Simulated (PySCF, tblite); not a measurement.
# C₅H₁₁BSi: geometry, infrared bands and NMR shifts

Aim: predict the infrared bands and NMR shifts of C₅H₁₁BSi (`B[SiH2]/C(C)=C/C=C`).

Computed with tblite 0.8.0 and PySCF 2.14.0, with density-fitted response routines of our own, on a single molecule in the gas phase. Atoms are numbered from 0 throughout.

## (1) The starting structure

18 atoms, charge 0, multiplicity 1; geometry from: force field or distance geometry start.

Bonds of the start (Å): B0–Si1 1.94, Si1–C2 1.87, C2–C3 1.46, C2–C4 1.32, C4–C5 1.46, C5–C6 1.33, B0–H7 1.19, B0–H8 1.18, Si1–H9 1.48, Si1–H10 1.45, C3–H11 1.11, C3–H12 1.12, C3–H13 1.11, C4–H14 1.10, C5–H15 1.07, C6–H16 1.08, C6–H17 1.08.

## (2) Relaxing the molecule with GFN2-xTB

The job: settings as JSON, then the geometry in Å.

```
{"job": {"kind": "relax", "xc": "GFN2-xTB", "basis": "xTB"}, "charge": 0, "multiplicity": 1}
B     -2.377300     1.519900     0.270700
Si    -2.093800    -0.288000    -0.362500
C     -0.265900    -0.598400    -0.104000
C      0.230800    -1.953800     0.078600
C      0.566900     0.425200    -0.100100
C      2.004300     0.259400     0.077700
C      2.834900     1.295400     0.073200
H     -2.753900     1.653800     1.390200
H     -2.843000     2.261500    -0.525500
H     -2.810900    -1.288000     0.454700
H     -2.324200    -0.410500    -1.785600
H      1.108500    -2.153000    -0.571400
H     -0.611400    -2.649800    -0.180700
H      0.495500    -2.136400     1.135800
H      0.149400     1.433700    -0.252900
H      2.362600    -0.739900     0.233300
H      3.886900     1.091400     0.225400
H      2.431800     2.283900    -0.068700
```

Launch:

```
$ OMP_NUM_THREADS=1 python probes_run.py task.json out
```

The driver reads the jobs from task.json and runs them one after another.

What it wrote:

```text
step      E/eV     max force
  0    -521.50718    2.029
  1    -521.64815    1.373
  2    -521.73497    0.978
  3    -521.83153    0.858
  4    -521.92009    0.653
  5    -521.95233    0.578
  6    -521.96943    0.313
  7    -521.98041    0.262
  8    -521.98879    0.256
  9    -521.99917    0.242
 10    -522.00527    0.252
 11    -522.00992    0.215
 12    -522.01256    0.149
 13    -522.01427    0.094
 14    -522.01535    0.073
 15    -522.01615    0.085
 16    -522.01681    0.064
 17    -522.01738    0.056
 18    -522.01791    0.055
 19    -522.01849    0.081
 20    -522.01913    0.092
 21    -522.01974    0.072
 22    -522.02024    0.053
 23    -522.02067    0.053
 24    -522.02107    0.064
 25    -522.02140    0.054
 26    -522.02160    0.029
 27    -522.02171    0.032
 28    -522.02180    0.025
 29    -522.02190    0.033
 30    -522.02200    0.033
 31    -522.02211    0.025
 32    -522.02222    0.027
 33    -522.02235    0.031
 34    -522.02249    0.032
 35    -522.02260    0.033
 36    -522.02270    0.031
 37    -522.02279    0.027
 38    -522.02291    0.033
 39    -522.02308    0.041
 40    -522.02325    0.038
 41    -522.02342    0.031
 42    -522.02360    0.041
 43    -522.02380    0.046
 44    -522.02402    0.037
 45    -522.02421    0.032
 46    -522.02438    0.036
 47    -522.02459    0.042
 48    -522.02490    0.048
 49    -522.02528    0.048
 50    -522.02560    0.034
 51    -522.02580    0.035
 52    -522.02594    0.031
 53    -522.02612    0.034
 54    -522.02635    0.042
 55    -522.02662    0.040
 56    -522.02694    0.053
 57    -522.02735    0.066
 58    -522.02785    0.062
 59    -522.02836    0.059
 60    -522.02877    0.054
 61    -522.02910    0.039
 62    -522.02947    0.048
 63    -522.02994    0.051
 64    -522.03041    0.045
 65    -522.03078    0.037
 66    -522.03102    0.032
 67    -522.03122    0.033
 68    -522.03139    0.029
 69    -522.03152    0.024
 70    -522.03163    0.024
 71    -522.03176    0.030
 72    -522.03192    0.035
 73    -522.03218    0.039
 74    -522.03241    0.032
 75    -522.03258    0.027
 76    -522.03270    0.030
 77    -522.03283    0.036
 78    -522.03302    0.036
 79    -522.03327    0.055
 80    -522.03355    0.064
 81    -522.03381    0.057
 82    -522.03404    0.039
 83    -522.03424    0.033
 84    -522.03442    0.032
 85    -522.03460    0.038
 86    -522.03480    0.036
 87    -522.03501    0.038
 88    -522.03519    0.030
 89    -522.03539    0.041
 90    -522.03558    0.034
 91    -522.03587    0.035
 92    -522.03606    0.041
 93    -522.03649    0.043
 94    -522.03680    0.038
 95    -522.03704    0.028
 96    -522.03718    0.027
 97    -522.03730    0.028
 98    -522.03741    0.022
 99    -522.03752    0.017
100    -522.03759    0.019
101    -522.03765    0.018
102    -522.03770    0.017
103    -522.03776    0.018
104    -522.03784    0.021
105    -522.03791    0.020
106    -522.03797    0.020
107    -522.03802    0.016
108    -522.03807    0.022
109    -522.03814    0.023
110    -522.03825    0.017
111    -522.03831    0.018
112    -522.03838    0.021
113    -522.03846    0.022
114    -522.03856    0.021
115    -522.03865    0.024
116    -522.03872    0.022
117    -522.03879    0.030
118    -522.03888    0.028
119    -522.03901    0.028
120    -522.03916    0.035
121    -522.03926    0.024
122    -522.03931    0.017
123    -522.03934    0.012
124    -522.03936    0.014
125    -522.03937    0.013
126    -522.03938    0.006
```

Relaxation path: (not every step is listed)

```
step  energy from step 0 (eV)  largest force (eV/Å)
   0                   0.0000                2.0290
   1                  -0.1410                1.3733
   2                  -0.2278                0.9780
   3                  -0.3244                0.8584
   4                  -0.4129                0.6531
   5                  -0.4452                0.5777
   6                  -0.4623                0.3130
   7                  -0.4732                0.2621
   8                  -0.4816                0.2561
  19                  -0.5113                0.0810
  30                  -0.5148                0.0328
  41                  -0.5162                0.0307
  52                  -0.5188                0.0313
  63                  -0.5228                0.0510
  74                  -0.5252                0.0324
  85                  -0.5274                0.0382
  96                  -0.5300                0.0275
 107                  -0.5308                0.0162
 118                  -0.5317                0.0275
 121                  -0.5321                0.0238
 122                  -0.5321                0.0168
 123                  -0.5322                0.0117
 124                  -0.5322                0.0145
 125                  -0.5322                0.0132
 126                  -0.5322                0.0064
```

Close pairs (by a distance rule), those that changed most:

```
   bond  before (Å)  after (Å)  change (Å)
  C2–C3       1.455      1.501      +0.046
 C3–H12       1.123      1.087      -0.036
Si1–H10       1.447      1.480      +0.033
 Si1–C2       1.872      1.899      +0.027
  C2–C4       1.320      1.343      +0.024
 C3–H11       1.110      1.089      -0.021
  B0–H7       1.189      1.170      -0.019
 B0–Si1       1.936      1.954      +0.018
```

The next job starts from the end point, and lists it.

## (3) Harmonic vibrations with GFN2-xTB

The job: settings as JSON, then the geometry in Å.

```
{"job": {"kind": "ir", "xc": "GFN2-xTB", "basis": "xTB"}, "charge": 0, "multiplicity": 1}
B     -2.487848     1.601399     0.013865
Si    -2.151313    -0.317559    -0.141519
C     -0.280372    -0.638398    -0.080466
C      0.192419    -2.061420    -0.152784
C      0.575223     0.389953     0.040739
C      2.014700     0.305568     0.117051
C      2.801121     1.370660     0.251297
H     -2.598586     2.123340     1.055225
H     -2.572676     2.289792    -0.928440
H     -2.723400    -1.173763     0.920619
H     -2.612395    -0.973459    -1.385451
H      0.954769    -2.187416    -0.920659
H     -0.636469    -2.726151    -0.380381
H      0.620121    -2.368494     0.801961
H      0.173667     1.397366     0.093170
H      2.455252    -0.680467     0.065676
H      3.872965     1.287797     0.309585
H      2.394062     2.367569     0.308854
```

What it wrote:

```text
mode    cm-1     km/mol
  1      43.2      1.18
  2      61.0      0.35
  3      79.9      0.67
  4     100.8      0.01
  5     112.2      0.14
  6     167.6      0.17
  7     191.1      1.47
  8     282.3      1.71
  9     367.0     10.08
 10     382.1      4.19
 11     423.5      4.80
 12     441.8     36.39
 13     589.0     26.62
 14     648.3    251.82
 15     649.0      2.61
 16     688.5     20.22
 17     695.0     33.04
 18     725.7     10.19
 19     762.2     30.76
 20     848.7    246.59
 21     856.8      4.60
 22     885.7      7.33
 23     941.8      2.75
 24    1006.0      9.52
 25    1021.9     11.34
 26    1030.8     16.17
 27    1115.3     20.10
 28    1190.7      6.87
 29    1192.3     23.87
 30    1275.8      4.78
 31    1328.8      4.52
 32    1395.4      4.14
 33    1415.1      0.48
 34    1487.2      2.78
 35    1494.9      2.18
 36    1625.1      4.68
 37    1654.8      2.49
 38    2117.3    501.60
 39    2143.5    248.06
 40    2644.6     59.28
 41    2672.2    123.00
 42    2991.9     23.92
 43    3004.2     12.47
 44    3006.0     56.37
 45    3044.3     24.13
 46    3073.1     28.22
 47    3094.2     28.40
 48    3124.7     62.57
```

The strongest bands and the atoms that carry them (share of the mass-weighted mode):

```
cm⁻¹  km/mol                                atoms
 648   251.8  H10 32 %, H9 31 %, B0 14 %, H8 10 %
 849   246.6                    H10 48 %, H9 48 %
2117   501.6                    H10 56 %, H9 40 %
2144   248.1                    H9 57 %, H10 41 %
2645    59.3                     H7 48 %, H8 47 %
2672   123.0            H8 45 %, H7 44 %, B0 11 %
3006    56.4                   H11 49 %, H14 36 %
3125    62.6                   H16 70 %, H17 18 %
```

## (4) Nuclear shieldings: PBE0/pcSseg-1

Same as in step 3 but for these lines:

```diff
@@ -1,2 +1,2 @@
-{"job": {"kind": "ir", "xc": "GFN2-xTB", "basis": "xTB"}, "charge": 0, "multiplicity": 1}
+{"job": {"kind": "nmr", "xc": "PBE0", "basis": "pcSseg-1"}, "charge": 0, "multiplicity": 1}
 B     -2.487848     1.601399     0.013865
```

Method: GIAO PBE0/pcSseg-1 NMR shielding, non-relativistic, gas phase.

What it wrote:

```text
coarse grid: 14960 points
cycle   1  E = -510.8784821909  dE =  5.286e-01  |g| = 3.690e-01  |ddm| = 3.798e+00
cycle   2  E = -510.8783622131  dE =  1.200e-04  |g| = 3.780e-01  |ddm| = 7.707e-01
cycle   3  E = -510.9174546644  dE = -3.909e-02  |g| = 5.514e-02  |ddm| = 4.319e-01
cycle   4  E = -510.9178489124  dE = -3.942e-04  |g| = 4.136e-02  |ddm| = 8.993e-02
cycle   5  E = -510.9183121306  dE = -4.632e-04  |g| = 7.351e-03  |ddm| = 4.302e-02
cycle   6  E = -510.9183265920  dE = -1.446e-05  |g| = 2.770e-03  |ddm| = 1.057e-02
cycle   7  E = -510.9183283760  dE = -1.784e-06  |g| = 7.488e-04  |ddm| = 2.596e-03
final grid: 138272 points
cycle   8  E = -510.9595566830  dE = -4.167e-05  |g| = 7.453e-03  |ddm| = 3.648e-02
cycle   9  E = -510.9595544235  dE =  2.260e-06  |g| = 8.031e-03  |ddm| = 1.511e-02
cycle  10  E = -510.9595717210  dE = -1.730e-05  |g| = 1.311e-03  |ddm| = 8.450e-03
cycle  11  E = -510.9595721648  dE = -4.438e-07  |g| = 3.800e-04  |ddm| = 1.519e-03
cycle  12  E = -510.9595722044  dE = -3.962e-08  |g| = 6.806e-05  |ddm| = 4.399e-04
cycle  13  E = -510.9595722058  dE = -1.370e-09  |g| = 1.928e-05  |ddm| = 9.981e-05
cycle  14  E = -510.9595722059  dE = -9.095e-11  |g| = 7.615e-06  |ddm| = 2.110e-05
converged SCF energy = -510.9595722059

GIAO shielding tensors (ppm)
atom      isotropic    diamagn.    paramagn.     s11        s22        s33       span
  0 B      -21.279     198.865    -220.143   -154.680    -63.511    154.354    309.035
  1 Si     421.926     882.593    -460.667    392.323    400.832    472.622     80.298
  2 C       39.719     262.042    -222.324    -52.831     15.074    156.913    209.744
  3 C      166.548     247.987     -81.439    152.311    162.652    184.681     32.370
  4 C       34.005     257.094    -223.089    -77.000     61.990    117.024    194.025
  5 C       46.813     255.488    -208.675    -71.958     47.534    164.863    236.821
  6 C       61.503     253.761    -192.259    -43.937     67.201    161.244    205.181
  7 H       20.524      30.624     -10.100      5.952     26.488     29.134     23.182
  8 H       20.542      30.551     -10.009      6.067     26.499     29.060     22.993
  9 H       27.210      29.733      -2.524     25.045     25.297     31.286      6.242
 10 H       27.225      29.775      -2.550     25.054     25.220     31.401      6.347
 11 H       29.403      30.535      -1.132     25.439     28.108     34.663      9.225
 12 H       29.873      29.986      -0.114     25.683     29.865     34.071      8.387
 13 H       29.535      30.153      -0.618     25.912     27.545     35.149      9.237
 14 H       26.250      37.541     -11.291     23.416     23.590     31.743      8.327
 15 H       24.864      32.702      -7.838     21.392     23.066     30.133      8.741
 16 H       26.303      28.328      -2.025     24.055     25.442     29.412      5.357
 17 H       26.514      32.050      -5.536     23.575     25.794     30.174      6.599
```

It took 51 s on 1 thread of Arm Neoverse N1, shared host; peak memory 0.82 GiB.

Shifts follow as δ = σ(reference) − σ, with reference shieldings (ppm) from runs at the same level and on the same kind of geometry: 1H TMS 31.72, 13C TMS 186.9, 29Si TMS 349.2, 11B BF3·OEt2 100.1. The references are single molecules in the gas phase. Atoms listed in one row are averaged.

```
        atoms                           environment  σ (ppm)  δ (ppm)  δ scaled to CDCl3
           C4                             alkene CH     34.0    152.9              147.3
           C2       fully substituted alkene carbon     39.7    147.2              141.8
           C5                             alkene CH     46.8    140.1              134.8
           C6                  terminal =CH2 carbon     61.5    125.4              120.5
           C3                 allylic methyl carbon    166.5     20.4               18.0
       H7, H8      hydrogen on a boron bonded to Si    20.53    11.18                  –
          H15              hydrogen on an alkene CH    24.86     6.85               6.57
          H14              hydrogen on an alkene CH    26.25     5.47               5.26
          H16    hydrogen on a terminal =CH2 carbon    26.30     5.41               5.21
          H17    hydrogen on a terminal =CH2 carbon    26.51     5.20               5.01
      H9, H10  hydrogen on a silicon bonded to C, B    27.22     4.50                  –
H11, H12, H13  hydrogen on an allylic methyl carbon    29.60     2.11               2.10
           B0               boron bonded to Si, 2 H    -21.3    121.3                  –
          Si1           silicon bonded to C, B, 2 H    421.9    -72.8                  –
```

The scaled column applies a straight-line fit of computed shieldings to shifts measured in CDCl3 (root-mean-square error 0.16 ppm for H, 1.9 ppm for C).

Charges from the same density, by scheme (e):

```
atoms  Mulliken    IAO  Hirshfeld  ESP fit
   B0     -0.22  -0.20       0.09     0.40
  Si1      0.55   0.59       0.25     0.09
   C2     -0.53  -0.22      -0.07     0.12
   C3     -0.19  -0.42      -0.12    -0.53
   C4     -0.09  -0.15      -0.06    -0.39
   C5     -0.18  -0.14      -0.05     0.11
   C6     -0.13  -0.31      -0.09    -0.52
```

Mayer bond orders: B0–Si1 0.97, Si1–C2 0.86, C2–C3 1.07, C2–C4 1.81, C4–C5 1.11, C5–C6 1.90.

## (5) Summary of results

| quantity | value |
| --- | --- |
| strongest single infrared mode (GFN2-xTB) | 2117 cm⁻¹, 502 km/mol |
| zero-point energy (GFN2-xTB) | 85.9 kcal/mol |
| 13C shifts against TMS (PBE0/pcSseg-1) | 152.9, 147.2, 140.1, 125.4, 20.4 ppm |
| 1H shifts against TMS (PBE0/pcSseg-1, means over atoms taken as alike) | 11.18, 6.85, 5.47, 5.41, 5.20, 4.50, 2.11 ppm |
| 11B shifts against BF3·OEt2 (PBE0/pcSseg-1) | 121.3 ppm |
| 29Si shifts against TMS (PBE0/pcSseg-1) | -72.8 ppm |

Over 126 steps the energy fell by 0.532 eV; of the close pairs, C2–C3 changed most, 1.455 to 1.501 Å. No mode is imaginary among the 48: a minimum at this level. The strongest single mode, at 2117 cm⁻¹, moves mainly H10 and H9. GFN2-xTB is a fitted tight-binding method: band positions and strengths are rough. Its intensities can rank the bands wrongly. At PBE0/pcSseg-1: The largest span, 309 ppm, is at B0, where the paramagnetic term is -220 ppm.
